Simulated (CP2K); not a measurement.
**GaSiNH8 (SMILES [SiH3][NH2+][GaH3-]): PM6**

What is the energy change on altering one bond length of GaSiNH8 at PM6? 

Program for the calculation: CP2K 2026.2.

6 further runs of the same task are left out: 2 that didn't finish, 4 set aside as unsound or not needed.

### Step 1. The structure to begin with

GaSiNH8: 11 atoms, total charge 0, spin state singlet. As SMILES, `[SiH3][NH2+][GaH3-]`. Geometry: relaxed at PBE0-D4/def2-TZVP.

Bond lengths: Si1–N2 1.778 Å, N2–Ga3 2.180 Å, Si1–H4 1.486 Å, Si1–H5 1.478 Å, Si1–H6 1.478 Å, N2–H7 1.015 Å, N2–H8 1.015 Å, Ga3–H9 1.581 Å, Ga3–H10 1.581 Å, Ga3–H11 1.581 Å. Some angles: Si1–N2–Ga3 113.0°, Si1–N2–H7 113.3°, Si1–N2–H8 113.3°, Ga3–N2–H7 104.7°, Ga3–N2–H8 104.7°, N2–Si1–H4 110.4°, N2–Si1–H5 106.8°, N2–Si1–H6 106.8°, N2–Ga3–H9 98.2°, N2–Ga3–H10 98.2°.

### Step 2. The energy at PM6

molecule.xyz

```xyz
11

Si    -1.050300     1.017600    -0.572700
N     -0.514700    -0.599800    -0.064300
Ga     1.539000    -0.626600     0.665300
H     -2.455700     0.971300    -1.054300
H     -0.151500     1.440400    -1.666600
H     -0.947800     1.893200     0.613100
H     -1.063300    -0.983800     0.698400
H     -0.529900    -1.282800    -0.815000
H      1.363100     0.381600     1.869800
H      2.249800    -0.097500    -0.643700
H      1.626700    -2.170800     0.990600
```

molecule.inp

```
&GLOBAL
 PROJECT_NAME molecule
 RUN_TYPE ENERGY
 PRINT_LEVEL MEDIUM
&END GLOBAL

&FORCE_EVAL
 METHOD Quickstep
 &DFT
  CHARGE 0
  MULTIPLICITY 1
  ! Quickstep
  &QS
   METHOD PM6
   EPS_DEFAULT 1.0E-10
   &SE
    &COULOMB
     CUTOFF [angstrom] 50
     RC_RANGE [angstrom] 0
    &END COULOMB
    &EXCHANGE
     CUTOFF [angstrom] 50
     RC_RANGE [angstrom] 0
    &END EXCHANGE
   &END SE
  &END QS
  ! cluster boundary conditions
  &POISSON
   PERIODIC NONE
   POISSON_SOLVER ANALYTIC
  &END POISSON
  ! SCF settings
  &SCF
   SCF_GUESS ATOMIC
   EPS_SCF 1.0E-07
   MAX_SCF 30
   &OT ON
    MINIMIZER DIIS
    PRECONDITIONER FULL_ALL
   &END OT
   &OUTER_SCF
    EPS_SCF 1.0E-07
    MAX_SCF 5
   &END OUTER_SCF
  &END SCF
  ! extra output
  &PRINT
   &MOMENTS
    PERIODIC F
    REFERENCE COM
    MAX_MOMENT 1
   &END MOMENTS
   &MO_CUBES
    NLUMO 5
    NHOMO -1
    WRITE_CUBE F
   &END MO_CUBES
   &HIRSHFELD OFF
   &END HIRSHFELD
  &END PRINT
 &END DFT
 ! structure
 &SUBSYS
  ! vacuum box
  &CELL
   ABC [angstrom] 16.7 16.1 15.5
   PERIODIC NONE
  &END CELL
  &TOPOLOGY
   COORD_FILE_NAME molecule.xyz
   COORD_FILE_FORMAT XYZ
   &CENTER_COORDINATES
   &END CENTER_COORDINATES
  &END TOPOLOGY
 &END SUBSYS
&END FORCE_EVAL
```

Started as:

```bash
OMP_NUM_THREADS=1 cp2k.psmp molecule.inp > molecule.out
```

Standard output, shortened:

```text
CP2K| version string:                                       CP2K version 2026.2
[...]
 GLOBAL| Method name                                                        CP2K
[...]
 GLOBAL| Run type                                                         ENERGY
[...]
                             - Atoms:                                         11
[...]
                             - Spherical basis functions:                     25
[...]
 Number of electrons:                                                         20
[...]
     1 OT DIIS     0.15E+00    0.0     0.28826049       -11.4878249680 -1.15E+01
[...]
     9 OT DIIS     0.15E+00    0.0     0.00000005       -15.4904750532 -4.47E-12
  *** SCF run converged in     9 steps ***
  Core-core repulsion energy [eV]:                            922.05569247824542
  Core Hamiltonian energy [eV]:                              -636.35294935439879
  Two-electron integral energy [eV]:                        -1414.44001183491741
  Electronic energy [eV]:                                   -1343.57295527185761
  Total energy [eV]:                                         -421.51726279361208
  Atomic reference energy [eV]:                               421.05323551006296
  Heat of formation [kcal/mol]:                               -10.70072421540647
[...]
 SE_DIPOLE| Moment [Debye]          4.91298238       0.09815671       1.71350410
 SE_DIPOLE| Derivative [a.u.]       0.00000000       0.00000000       0.00000000
 *** WARNING in qs_scf_post_se.F:140 :: Printing of MO cube files not ***
 *** implemented for Semi-Empirical method.                           ***
 ENERGY| Total FORCE_EVAL ( QS ) energy [hartree]            -15.490475053221225
[...]
```

Run time: 0.82 s. Hardware: 1 thread of Arm Neoverse N1, shared host; peak memory 0.14 GiB.

### Step 3. The distorted shape at the same level

molecule.xyz

```xyz
11

Si    -1.041181     1.427376    -0.122307
N     -0.505581    -0.190024     0.386093
Ga     1.548119    -0.216824     1.115693
H     -2.446581     1.381076    -0.603907
H     -0.142381     1.850176    -1.216207
H     -0.938681     2.302976     1.063493
H     -1.054181    -0.574024     1.148793
H     -0.529900    -1.282800    -0.815000
H      1.372219     0.791376     2.320193
H      2.258919     0.312276    -0.193307
H      1.635819    -1.761024     1.440993
```

job.inp

```
&GLOBAL
  PROJECT job
  RUN_TYPE ENERGY
  PRINT_LEVEL MEDIUM
&END GLOBAL
&FORCE_EVAL
  METHOD QS
  &DFT
    &QS
      METHOD PM6
      EPS_DEFAULT 1.0E-10
      &SE
        &COULOMB
          CUTOFF [angstrom] 50
          RC_RANGE [angstrom] 0
        &END COULOMB
        &EXCHANGE
          CUTOFF [angstrom] 50
          RC_RANGE [angstrom] 0
        &END EXCHANGE
      &END SE
    &END QS
    &POISSON
      PERIODIC NONE
      POISSON_SOLVER ANALYTIC
    &END POISSON
    # SCF settings
    &SCF
      SCF_GUESS ATOMIC
      EPS_SCF 1.0E-07
      MAX_SCF 30
      &OT
        MINIMIZER DIIS
        PRECONDITIONER FULL_ALL
      &END OT
      &OUTER_SCF
        EPS_SCF 1.0E-07
        MAX_SCF 5
      &END OUTER_SCF
    &END SCF
    &PRINT
      &MOMENTS
        PERIODIC F
        REFERENCE COM
        MAX_MOMENT 1
      &END MOMENTS
      &MO_CUBES
        NLUMO 5
        NHOMO -1
        WRITE_CUBE F
      &END MO_CUBES
      &HIRSHFELD OFF
      &END HIRSHFELD
    &END PRINT
  &END DFT
  &SUBSYS
    # box in angstrom
    &CELL
      ABC 16.7 16.1 15.5
      PERIODIC NONE
    &END CELL
    &TOPOLOGY
      COORD_FILE_NAME molecule.xyz
      COORD_FILE_FORMAT XYZ
      &CENTER_COORDINATES
      &END CENTER_COORDINATES
    &END TOPOLOGY
  &END SUBSYS
&END FORCE_EVAL
```

Started as:

```bash
OMP_NUM_THREADS=1 cp2k.psmp job.inp > job.out
```

Standard output, shortened:

```text
CP2K| version string:                                       CP2K version 2026.2
[...]
 GLOBAL| Method name                                                        CP2K
[...]
 GLOBAL| Run type                                                         ENERGY
[...]
                             - Atoms:                                         11
[...]
                             - Spherical basis functions:                     25
[...]
 Number of electrons:                                                         20
[...]
     1 OT DIIS     0.15E+00    0.0     0.27369357       -11.6675809474 -1.17E+01
[...]
     9 OT DIIS     0.15E+00    0.0     0.00000007       -15.3987308138 -5.31E-12
  *** SCF run converged in     9 steps ***
  Core-core repulsion energy [eV]:                            896.96812310380756
  Core Hamiltonian energy [eV]:                              -633.44456964029348
  Two-electron integral energy [eV]:                        -1365.08865708274880
  Electronic energy [eV]:                                   -1315.98889818166799
  Total energy [eV]:                                         -419.02077507786032
  Atomic reference energy [eV]:                               421.05323551006296
  Heat of formation [kcal/mol]:                                46.86965472672492
[...]
 SE_DIPOLE| Moment [Debye]          5.01018589       1.27120698       2.70362316
 SE_DIPOLE| Derivative [a.u.]       0.00000000       0.00000000       0.00000000
 *** WARNING in qs_scf_post_se.F:140 :: Printing of MO cube files not ***
 *** implemented for Semi-Empirical method.                           ***
 ENERGY| Total FORCE_EVAL ( QS ) energy [hartree]            -15.398730813791438
[...]
```

Run time: 0.84 s. Hardware: 1 thread of Arm Neoverse N1, shared host; peak memory 0.14 GiB.

### Step 4. Summary of results

Level: PM6.

| quantity | value |
| --- | --- |
| first shape: total energy | -15.49048 Eh |
| first shape: dipole moment | 5.20 D |
| first shape: heat of formation | -10.7 kcal/mol |
| distorted shape: total energy | -15.39873 Eh |
| distorted shape: dipole moment | 5.83 D |
| distorted shape: heat of formation | 46.9 kcal/mol |
| energy change with the N2–H8 bond stretched from 1.015 to 1.624 Å | 2.496 eV |

What this shows: With the N2–H8 bond stretched from 1.015 to 1.624 Å the energy rises by 2.50 eV (58 kcal/mol). The first shape isn't relaxed at this level, so the change isn't measured from a minimum.
